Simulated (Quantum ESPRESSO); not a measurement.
# SrCrN2 (P4/mmm) in Quantum ESPRESSO: reference runs

Reference runs on SrCrN2: the cell as given.

Everything below comes from runs of Quantum ESPRESSO 7.5. Logs are shortened: lines on timing, memory, paths and dates and some standing lists are left out, and cuts for length are marked.

## 1. The structure

The structure is tetragonal, space group P4/mmm (No. 123). The conventional cell has a = 3.264 Å, b = 3.264 Å, c = 6.563 Å, α = 90.00°, β = 90.00°, γ = 90.00°. Around Sr (site symmetry 4/mmm) lie 8 N at 2.89 Å and 4 Sr at 3.26 Å and 2 Cr at 3.28 Å. Cr (site symmetry 4/mmm) is surrounded by 8 N at 2.78 Å. Around N (site symmetry 4mm) lie 4 Cr at 2.78 Å and 4 Sr at 2.89 Å and 1 N at 3.09 Å.

The cell was built by a generator and needn't be a form met in nature.

## 2. Single point, PBE, collinear spin, ferromagnetic start

Contents of pw.in:

```
&CONTROL
  calculation = 'scf'
  prefix = 'pwscf'
  outdir = './tmp'
  pseudo_dir = './pseudo'
  tprnfor = .true.
  tstress = .true.
  disk_io = 'nowf'
/
&SYSTEM
  ibrav = 0
  nat = 4
  ntyp = 3
  ecutwfc = 60
  ecutrho = 480
  nbnd = 28
  occupations = 'smearing'
  smearing = 'fd'
  degauss = 0.00367493
  nspin = 2
  starting_magnetization(1) = 0
  starting_magnetization(2) = 0.2143
  starting_magnetization(3) = 0
/
&ELECTRONS
  conv_thr = 8d-10
  electron_maxstep = 120
  mixing_beta = 0.3
/
ATOMIC_SPECIES
Sr    87.6200 Sr_pbe_v1.uspp.F.UPF
Cr    51.9961 cr_pbe_v1.5.uspp.F.UPF
N     14.0070 N.pbe-n-radius_5.UPF
CELL_PARAMETERS angstrom
   3.2638773000    0.0000000000    0.0000000000
   0.0000000000    3.2638773000    0.0000000000
   0.0000000000    0.0000000000    6.5632192600
ATOMIC_POSITIONS crystal
Sr     0.0000000000    0.0000000000    0.5000000000
Cr     0.0000000000    0.0000000000    0.0000000000
N      0.5000000000    0.5000000000    0.2356329400
N      0.5000000000    0.5000000000    0.7643670600
K_POINTS automatic
8 8 4 0 0 0
```

Potentials or basis: SSSP 1.3 efficiency PBE.

The run is started by

```
OMP_NUM_THREADS=1 pw.x -in pw.in > pw.out
```

pw.out:

```text
This program is part of the open-source Quantum ESPRESSO suite
     for quantum simulation of materials; please cite
         "P. Giannozzi et al., J. Phys.:Condens. Matter 21 395502 (2009);
         "P. Giannozzi et al., J. Phys.:Condens. Matter 29 465901 (2017);
         "P. Giannozzi et al., J. Chem. Phys. 152 154105 (2020);
     in publications or presentations arising from this work. More details at

     Message from routine setup:
     using ibrav=0 with symmetry is DISCOURAGED, use correct ibrav instead

     G-vector sticks info
     --------------------
     sticks:   dense  smooth     PW     G-vecs:    dense   smooth      PW
     Sum        1457     725    221                83847    29593    4917

     Using Slab Decomposition

     bravais-lattice index     =            0
     lattice parameter (alat)  =       6.1678  a.u.
     unit-cell volume          =     471.8252 (a.u.)^3
     number of atoms/cell      =            4
     number of atomic types    =            3
     number of electrons       =        34.00
     number of Kohn-Sham states=           28
     kinetic-energy cutoff     =      60.0000  Ry
     charge density cutoff     =     480.0000  Ry
     scf convergence threshold =      8.0E-10
     mixing beta               =       0.3000
     number of iterations used =            8  plain     mixing
     Exchange-correlation= PBE
                           (   1   4   3   4   0   0   0)

     celldm(1)=   6.167834  celldm(2)=   0.000000  celldm(3)=   0.000000
     celldm(4)=   0.000000  celldm(5)=   0.000000  celldm(6)=   0.000000

     crystal axes: (cart. coord. in units of alat)
               a(1) = (   1.000000   0.000000   0.000000 )
               a(2) = (   0.000000   1.000000   0.000000 )
               a(3) = (   0.000000   0.000000   2.010866 )

     reciprocal axes: (cart. coord. in units 2 pi/alat)
               b(1) = (  1.000000  0.000000  0.000000 )
               b(2) = (  0.000000  1.000000  0.000000 )
               b(3) = (  0.000000  0.000000  0.497298 )

     PseudoPot. # 1 for Sr read from file:
     Sr_pbe_v1.uspp.F.UPF
     Pseudo is Ultrasoft + core correction, Zval = 10.0
     Generated by new atomic code, or converted to UPF format
     Using radial grid of  883 points,  6 beta functions with:
                l(1) =   0
                l(2) =   0
                l(3) =   1
                l(4) =   1
                l(5) =   2
                l(6) =   2
     Q(r) pseudized with  6 coefficients,  rinner =    1.400   1.400   1.400
                                                       1.400   1.400

     PseudoPot. # 2 for Cr read from file:
     cr_pbe_v1.5.uspp.F.UPF
     Pseudo is Ultrasoft + core correction, Zval = 14.0
     Generated by new atomic code, or converted to UPF format
     Using radial grid of  857 points,  6 beta functions with:
                l(1) =   0
                l(2) =   0
                l(3) =   1
                l(4) =   1
                l(5) =   2
                l(6) =   2
     Q(r) pseudized with  8 coefficients,  rinner =    0.950   0.950   0.950
                                                       0.950   0.950

     PseudoPot. # 3 for N  read from file:
     N.pbe-n-radius_5.UPF
     Pseudo is Ultrasoft + core correction, Zval =  5.0
     Generated using "atomic" code by A. Dal Corso  v.5.1
     Using radial grid of 1085 points,  4 beta functions with:
                l(1) =   0
                l(2) =   0
                l(3) =   1
                l(4) =   1
     Q(r) pseudized with 0 coefficients

     atomic species   valence    mass     pseudopotential
     Sr               10.00    87.62000     Sr( 1.00)
     Cr               14.00    51.99610     Cr( 1.00)
     N                 5.00    14.00700     N ( 1.00)

     Starting magnetic structure
     atomic species   magnetization
     Sr              0.000
     Cr              0.214
     N               0.000

     16 Sym. Ops., with inversion, found

   Cartesian axes

     site n.     atom                  positions (alat units)
         1        Sr     tau(   1) = (   0.0000000   0.0000000   1.0054329  )
         2        Cr     tau(   2) = (   0.0000000   0.0000000   0.0000000  )
         3        N      tau(   3) = (   0.5000000   0.5000000   0.4738262  )
         4        N      tau(   4) = (   0.5000000   0.5000000   1.5370396  )

     number of k points=    45  Fermi-Dirac smearing, width (Ry)=  0.0037
                       cart. coord. in units 2pi/alat
        k(    1) = (   0.0000000   0.0000000   0.0000000), wk =   0.0039062
        k(    2) = (   0.0000000   0.0000000   0.1243246), wk =   0.0078125
        k(    3) = (   0.0000000   0.0000000  -0.2486491), wk =   0.0039062
        k(    4) = (   0.0000000   0.1250000   0.0000000), wk =   0.0156250
        k(    5) = (   0.0000000   0.1250000   0.1243246), wk =   0.0312500
        k(    6) = (   0.0000000   0.1250000  -0.2486491), wk =   0.0156250
[... 37 lines left out ...]
        k(   44) = (  -0.5000000  -0.5000000   0.1243246), wk =   0.0078125
        k(   45) = (  -0.5000000  -0.5000000  -0.2486491), wk =   0.0039062

     Dense  grid:    83847 G-vectors     FFT dimensions: (  45,  45,  90)

     Smooth grid:    29593 G-vectors     FFT dimensions: (  32,  32,  64)

     Check: negative core charge=   -0.000005
     Generating pointlists ...
     new r_m :   0.3649 (alat units)  2.2508 (a.u.) for type    1
     new r_m :   0.3511 (alat units)  2.1656 (a.u.) for type    2
     new r_m :   0.3511 (alat units)  2.1656 (a.u.) for type    3

     Initial potential from superposition of free atoms

     starting charge      32.9663, renormalised to      34.0000

     negative rho (up, down):  3.314E-02 3.296E-02
     Starting wfcs are   31 randomized atomic wfcs

     Self-consistent Calculation

     iteration #  1     ecut=    60.00 Ry     beta= 0.30
     Davidson diagonalization with overlap
     ethr =  1.00E-02,  avg # of iterations =  4.1

     negative rho (up, down):  3.257E-02 3.310E-02

     total energy              =    -285.00152407 Ry
     estimated scf accuracy    <       2.19129532 Ry

     total magnetization       =     2.00 Bohr mag/cell
     absolute magnetization    =     2.88 Bohr mag/cell
[... 181 lines left out ...]
     iteration # 17     ecut=    60.00 Ry     beta= 0.30
     Davidson diagonalization with overlap
     ethr =  3.04E-12,  avg # of iterations =  2.0

     negative rho (up, down):  3.288E-02 3.806E-02

     Magnetic moment per site  (integrated on atomic sphere of radius R)
     atom   1 (R=0.365)  charge=  7.8035  magn= -0.0008
     atom   2 (R=0.351)  charge= 12.1965  magn=  3.6884
     atom   3 (R=0.351)  charge=  5.2234  magn= -1.0039
     atom   4 (R=0.351)  charge=  5.2234  magn= -1.0039

     End of self-consistent calculation

 ------ SPIN UP ------------

          k = 0.0000 0.0000 0.0000 (  3703 PWs)   bands (ev):

   -64.8664 -36.2272 -36.1644 -36.1644 -26.9228  -9.0262  -8.4380  -8.4380
    -4.0812  -3.0812   4.3660   6.1403   6.5712   6.8073   6.8073   7.5924
     8.5793   8.6067   8.6067   9.2650   9.2650   9.7025  10.1682  12.0825
    13.8057  16.2151  16.2151  16.5696

          k = 0.0000 0.0000 0.1243 (  3703 PWs)   bands (ev):

   -64.8664 -36.2272 -36.1644 -36.1644 -26.9227  -9.0342  -8.4380  -8.4380
    -3.9460  -3.2409   4.6845   6.1425   6.6148   6.8429   6.8429   7.5925
     7.6224   8.4615   8.4615   9.3810   9.3810  10.1588  10.5735  11.9295
    13.1594  16.1762  16.1762  16.6723
[... 274 lines left out ...]
          k = 0.3750-0.5000-0.2486 (  3676 PWs)   bands (ev):

   -64.8624 -36.2221 -36.1937 -36.1887 -26.6955  -9.4369  -9.2491  -8.6200
    -2.9862  -2.8403   5.6135   5.6156   5.6905   5.8025   6.2869   6.9367
     7.2649   7.6350   8.5000   8.8467   9.0291  12.0759  12.1029  13.7498
    13.7648  14.5385  15.7516  16.1889

          k =-0.5000-0.5000 0.0000 (  3708 PWs)   bands (ev):

   -64.8621 -36.2217 -36.1933 -36.1933 -26.6780  -9.3941  -9.3941  -8.5903
    -3.1232  -2.5864   5.2220   5.2220   5.2436   6.3762   6.3762   6.6962
     7.6734   8.1639   8.3955   8.3955   9.1098  11.3501  13.2414  14.5934
    14.6802  14.6802  14.7792  14.7792

          k =-0.5000-0.5000 0.1243 (  3696 PWs)   bands (ev):

   -64.8621 -36.2217 -36.1933 -36.1933 -26.6779  -9.3942  -9.3942  -8.5931
    -3.0547  -2.6725   5.3374   5.3374   5.5157   6.1267   6.1267   6.8090
     7.6289   7.6734   8.6395   8.6395   9.2453  11.4565  13.4695  13.5069
    13.7490  13.7490  15.7085  15.7085

          k =-0.5000-0.5000-0.2486 (  3680 PWs)   bands (ev):

   -64.8621 -36.2217 -36.1933 -36.1933 -26.6778  -9.3942  -9.3942  -8.5959
    -2.9112  -2.8334   5.5925   5.5925   5.7609   5.7609   5.9504   6.9301
     7.0057   7.6734   8.8724   8.8724   9.3177  11.6879  12.6134  13.3056
    13.3056  13.6891  16.1585  16.1585

 ------ SPIN DOWN ----------

          k = 0.0000 0.0000 0.0000 (  3703 PWs)   bands (ev):

   -60.9169 -32.3274 -32.2677 -32.2677 -26.9230  -9.0745  -8.4416  -8.4416
    -5.3965  -4.5177   4.1102   6.9516   6.9516   7.1873   7.1923   7.1923
     9.5710   9.5852  10.1862  10.3367  10.9719  11.1129  11.1129  12.3482
    14.4507  16.0014  16.0014  16.8721

          k = 0.0000 0.0000 0.1243 (  3703 PWs)   bands (ev):

   -60.9169 -32.3274 -32.2677 -32.2677 -26.9228  -9.0839  -8.4417  -8.4417
    -5.2797  -4.6455   4.4350   6.4941   6.9699   6.9699   7.1759   7.1759
     9.6363   9.9064  10.2684  10.7880  10.9721  11.1104  11.1104  12.0843
    13.3924  15.9750  15.9750  16.6530
[... 274 lines left out ...]
          k = 0.3750-0.5000-0.2486 (  3676 PWs)   bands (ev):

   -60.9124 -32.3210 -32.3008 -32.2950 -26.6962  -9.4428  -9.2488  -8.6011
    -4.5341  -4.3973   4.9132   5.1852   5.4376   5.5846   5.9869   6.1980
    10.5696  10.8757  10.8917  10.9270  11.4703  12.7185  13.1809  13.3603
    13.9486  15.1686  16.0724  16.0834

          k =-0.5000-0.5000 0.0000 (  3708 PWs)   bands (ev):

   -60.9121 -32.3204 -32.3002 -32.3002 -26.6788  -9.3934  -9.3934  -8.5719
    -4.6419  -4.2128   4.8785   4.9676   4.9676   5.4830   5.4830   7.5291
     9.8320  10.4143  10.8932  10.8932  11.6978  12.9934  13.2817  14.3115
    14.3115  15.7037  15.7037  15.8596

          k =-0.5000-0.5000 0.1243 (  3696 PWs)   bands (ev):

   -60.9121 -32.3205 -32.3002 -32.3002 -26.6787  -9.3935  -9.3935  -8.5740
    -4.5860  -4.2793   4.9451   4.9451   5.1731   5.5103   5.5103   6.9680
    10.1209  10.7347  10.9502  10.9502  11.6978  12.9581  13.0075  13.9703
    13.9703  15.0627  16.0755  16.0755

          k =-0.5000-0.5000-0.2486 (  3680 PWs)   bands (ev):

   -60.9121 -32.3205 -32.3002 -32.3002 -26.6786  -9.3935  -9.3935  -8.5761
    -4.4727  -4.4032   4.9246   4.9246   5.5356   5.5356   5.9241   6.0057
    10.5392  10.9984  11.0130  11.0130  11.6978  12.4171  13.0242  13.7026
    13.7026  14.6592  16.3849  16.3849

     the Fermi energy is     8.1288 ev

!    total energy              =    -285.74187062 Ry
     estimated scf accuracy    <          1.8E-10 Ry
     smearing contrib. (-TS)   =      -0.00080299 Ry
     internal energy E=F+TS    =    -285.74106763 Ry

     The total energy is F=E-TS. E is the sum of the following terms:
     one-electron contribution =    -121.32921562 Ry
     hartree contribution      =      73.02329905 Ry
     xc contribution           =     -51.14998571 Ry
     ewald contribution        =    -186.28516535 Ry

     total magnetization       =     2.00 Bohr mag/cell
     absolute magnetization    =     6.22 Bohr mag/cell

     convergence has been achieved in  17 iterations

     negative rho (up, down):  3.288E-02 3.806E-02

     Forces acting on atoms (cartesian axes, Ry/au):

     atom    1 type  1   force =     0.00000000    0.00000000    0.00000000
     atom    2 type  2   force =     0.00000000    0.00000000    0.00000000
     atom    3 type  3   force =     0.00000000    0.00000000   -0.02669208
     atom    4 type  3   force =     0.00000000    0.00000000    0.02669208

     Total force =     0.037748     Total SCF correction =     0.000013

     Computing stress (Cartesian axis) and pressure

     negative rho (up, down):  3.288E-02 3.806E-02
          total   stress  (Ry/bohr**3)                   (kbar)     P=     -178.26
  -0.00115588   0.00000000   0.00000000         -170.04        0.00        0.00
   0.00000000  -0.00115588   0.00000000            0.00     -170.04        0.00
   0.00000000   0.00000000  -0.00132352            0.00        0.00     -194.70

=------------------------------------------------------------------------------=
   JOB DONE.
=------------------------------------------------------------------------------=
```

Run time: 1.7 min. Hardware: 1 thread of AMD EPYC 9R45 (Zen 5), shared host; peak memory 0.49 GiB.

Results:

```yaml
Free_energy: -3887.7162 eV
Pressure: -17.8 GPa
Largest_force: 0.686 eV/Å
Band_gap_on_the_k_mesh: none (metal or under the smearing width)
Net_moment: 2.00 μB per cell
Absolute_moment: 6.22 μB per cell
Site_moments: Sr -0.00; Cr +3.69; N -1.00 μB
Valence_electrons_inside_the_program's_atomic_spheres: Sr 7.80; Cr 12.20; N 5.22
```

Forces in eV/Å, atoms in the order of the input:
```
Sr   0.000  0.000  0.000
Cr   0.000  0.000  0.000
N    0.000  0.000 -0.686
N    0.000  0.000  0.686
```

Caveat: so large a pressure means that the cell lies far from this level's equilibrium, or that cutoff or potentials fall short; a cell with one magnetic atom can't hold antiferromagnetic order, which such compounds often take.
